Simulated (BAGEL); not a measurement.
# HF/STO-3G (density fitting with qzvpp-jkfit) run of ZnCl2 (SMILES [Cl][Zn][Cl])

What is the energy change on altering one bond length of ZnCl2 at HF/STO-3G (density fitting with qzvpp-jkfit)? 

The results are computed with BAGEL 1.2.2.

2 further runs of the same task are left out: 2 that didn't finish.

**1. Starting point**

The species is ZnCl2 (3 atoms), meant as a singlet with charge 0. SMILES: `[Cl][Zn][Cl]`. Geometry: a GFN2-xTB relaxation, a rough one for these elements and not checked as a minimum.

Bond lengths: Zn1–Cl2 2.145 Å, Zn1–Cl3 2.146 Å. Angles: Cl2–Zn1–Cl3 178.1°.

**2. The energy at HF/STO-3G (density fitting with qzvpp-jkfit)**

File input.json:

```json
{ "bagel": [

{
  "title": "molecule",
  "basis": "sto-3g",
  "df_basis": "qzvpp-jkfit",
  "angstrom": "true",
  "geometry": [
    { "atom": "Zn", "xyz": [      -0.020200,      -0.011640,       0.000100 ] },
    { "atom": "Cl", "xyz": [      -0.007360,      -0.015790,       2.144600 ] },
    { "atom": "Cl", "xyz": [       0.027560,       0.027430,      -2.144700 ] }
  ]
},

{
  "title": "hf"
},

{
  "title": "print",
  "file": "orbitals.molden",
  "orbitals": "true"
}

]}
```

Command:

```
$ BAGEL_NUM_THREADS=1 BAGEL input.json > input.out
```

The program printed:

```text
* using 1 threads per process

  ===============================================================
  ===============================================================

  *** Geometry ***

  { "atom" : "Zn", "xyz" : [     -0.038172,     -0.021996,      0.000189 ] },
  { "atom" : "Cl", "xyz" : [     -0.013908,     -0.029839,      4.052707 ] },
  { "atom" : "Cl", "xyz" : [      0.052081,      0.051835,     -4.052896 ] },

  Number of auxiliary basis functions:      520

  Since a DF basis is specified, we compute 2- and 3-index integrals:
    o Being stored without compression. Storage requirement is 0.005 GB

  Number of basis functions:       36
  Number of electrons      :       64

    * METHOD: MOLECULE                             0.18

  *** RHF ***

  === Nuclear Repulsion ===
   287.2746115609

      * DIIS with orbital gradients will be used.

  === RHF iteration (sto-3g) ===
      0      -2659.39310367          0.05178534           0.04
      1      -2660.32102565          0.06082532           0.04
      2      -2665.79778744          0.02985809           0.04
      3      -2665.96003648          0.02546174           0.04
      4      -2666.01857995          0.02641429           0.04
      5      -2666.29541231          0.01547797           0.04
      6      -2666.53066141          0.00621253           0.04
      7      -2666.55216769          0.00076590           0.04
      8      -2666.55234375          0.00034620           0.04
      9      -2666.55240242          0.00007839           0.04
     10      -2666.55240632          0.00001650           0.04
     11      -2666.55240685          0.00000734           0.04
     12      -2666.55240698          0.00000160           0.04
     13      -2666.55240698          0.00000047           0.04
     14      -2666.55240698          0.00000038           0.04
     15      -2666.55240698          0.00000030           0.04
     16      -2666.55240698          0.00000009           0.04
     17      -2666.55240698          0.00000006           0.04
     18      -2666.55240698          0.00000005           0.04
     19      -2666.55240698          0.00000004           0.04
     20      -2666.55240698          0.00000003           0.04
     21      -2666.55240698          0.00000002           0.04
     22      -2666.55240698          0.00000001           0.04
     23      -2666.55240698          0.00000001           0.04
     24      -2666.55240698          0.00000001           0.04
    * SCF iteration converged.

    * Permanent dipole moment:
           (    0.003905,     0.002265,    -0.002713) a.u.

    * METHOD: HF                                   1.13

    * METHOD: PRINT                                0.00

  ===============================================================
```

Run time: 1.5 s. Hardware: 1 thread of Arm Neoverse V2, shared host; peak memory 0.083 GiB.

**3. The distorted shape, same level**

File hf.json:

```json
{ "bagel": [

{
  "title": "molecule",
  "basis": "sto-3g",
  "df_basis": "qzvpp-jkfit",
  "angstrom": "true",
  "geometry": [
    { "atom": "Zn", "xyz": [   -0.034528,   -0.023361,    0.643546 ] },
    { "atom": "Cl", "xyz": [   -0.021688,   -0.027511,    2.788046 ] },
    { "atom": "Cl", "xyz": [    0.027560,    0.027430,   -2.144700 ] }
  ]
},
{
  "title": "hf"
},
{
  "title": "print",
  "file": "orbitals.molden",
  "orbitals": "true"
}

]}
```

Command:

```
$ BAGEL_NUM_THREADS=1 BAGEL hf.json > hf.out
```

The program printed:

```text
* using 1 threads per process

  ===============================================================
  ===============================================================

  *** Geometry ***

  { "atom" : "Zn", "xyz" : [     -0.065248,     -0.044146,      1.216126 ] },
  { "atom" : "Cl", "xyz" : [     -0.040984,     -0.051988,      5.268643 ] },
  { "atom" : "Cl", "xyz" : [      0.052081,      0.051835,     -4.052896 ] },

  Number of auxiliary basis functions:      520

  Since a DF basis is specified, we compute 2- and 3-index integrals:
    o Being stored without compression. Storage requirement is 0.005 GB

  Number of basis functions:       36
  Number of electrons      :       64

    * METHOD: MOLECULE                             0.18

  *** RHF ***

  === Nuclear Repulsion ===
   253.5973352352

      * DIIS with orbital gradients will be used.

  === RHF iteration (sto-3g) ===
      0      -2656.80841348          0.10908255           0.04
      1      -2656.74065769          0.04630207           0.04
      2      -2655.90557423          0.10811555           0.04
      3      -2656.31329009          0.10562063           0.04
      4      -2658.80335657          0.05890505           0.04
      5      -2664.28743850          0.06476324           0.04
      6      -2665.52983782          0.03205853           0.04
      7      -2661.19598267          0.10562834           0.04
      8      -2665.52943156          0.02880556           0.04
      9      -2665.73437669          0.02248117           0.04
     10      -2658.92405949          0.10248311           0.04
     11      -2666.38166562          0.00914245           0.04
     12      -2666.42136514          0.00997322           0.04
     13      -2666.42985776          0.00884548           0.04
     14      -2666.45264534          0.00447544           0.04
     15      -2666.46318520          0.00120852           0.04
     16      -2666.46456799          0.00087942           0.04
     17      -2666.46573429          0.00077467           0.04
     18      -2666.46772302          0.00059116           0.04
     19      -2666.46958353          0.00060364           0.04
     20      -2666.46948556          0.00032141           0.04
     21      -2666.46987625          0.00027559           0.04
     22      -2666.46992316          0.00004371           0.04
     23      -2666.46992439          0.00003124           0.04
     24      -2666.46992590          0.00002972           0.04
     25      -2666.46992872          0.00002647           0.04
     26      -2666.46993319          0.00002060           0.04
     27      -2666.46993572          0.00001714           0.04
     28      -2666.46993701          0.00001395           0.04
     29      -2666.46993831          0.00000934           0.04
     30      -2666.46993870          0.00000519           0.04
     31      -2666.46993882          0.00000198           0.04
     32      -2666.46993883          0.00000069           0.04
     33      -2666.46993883          0.00000048           0.04
     34      -2666.46993883          0.00000040           0.04
     35      -2666.46993883          0.00000033           0.04
     36      -2666.46993883          0.00000022           0.04
     37      -2666.46993883          0.00000017           0.04
     38      -2666.46993883          0.00000013           0.04
     39      -2666.46993883          0.00000012           0.04
     40      -2666.46993883          0.00000010           0.04
     41      -2666.46993883          0.00000007           0.04
     42      -2666.46993883          0.00000005           0.04
     43      -2666.46993883          0.00000004           0.04
     44      -2666.46993883          0.00000004           0.04
     45      -2666.46993883          0.00000003           0.03
     46      -2666.46993883          0.00000002           0.03
     47      -2666.46993883          0.00000001           0.03
     48      -2666.46993883          0.00000001           0.03
     49      -2666.46993883          0.00000001           0.03
     50      -2666.46993883          0.00000001           0.03
    * SCF iteration converged.

    * Permanent dipole moment:
           (    0.042295,     0.034685,    -1.915330) a.u.

    * METHOD: HF                                   2.08

    * METHOD: PRINT                                0.00

  ===============================================================
```

Wall time 2.4 s (1 thread of Arm Neoverse V2, shared host); peak memory 0.083 GiB.

**4. What came out**

Level: HF/STO-3G (density fitting with qzvpp-jkfit).

| quantity | value |
| --- | --- |
| first shape: total energy | -2666.55241 Eh |
| first shape: dipole moment | 0.01 D |
| first shape: HOMO energy | -6.89 eV |
| first shape: LUMO energy | 3.94 eV |
| first shape: HOMO–LUMO gap | 10.83 eV |
| distorted shape: total energy | -2666.46994 Eh |
| distorted shape: dipole moment | 4.87 D |
| distorted shape: HOMO energy | -6.37 eV |
| distorted shape: LUMO energy | 2.20 eV |
| distorted shape: HOMO–LUMO gap | 8.56 eV |
| energy change with the Zn1–Cl3 bond stretched from 2.146 to 2.789 Å | 2.244 eV |

In words: With the Zn1–Cl3 bond stretched from 2.146 to 2.789 Å the energy rises by 2.24 eV (217 kJ/mol). The first shape isn't relaxed at this level, so the change isn't measured from a minimum. The minimal basis adds a large error of its own.
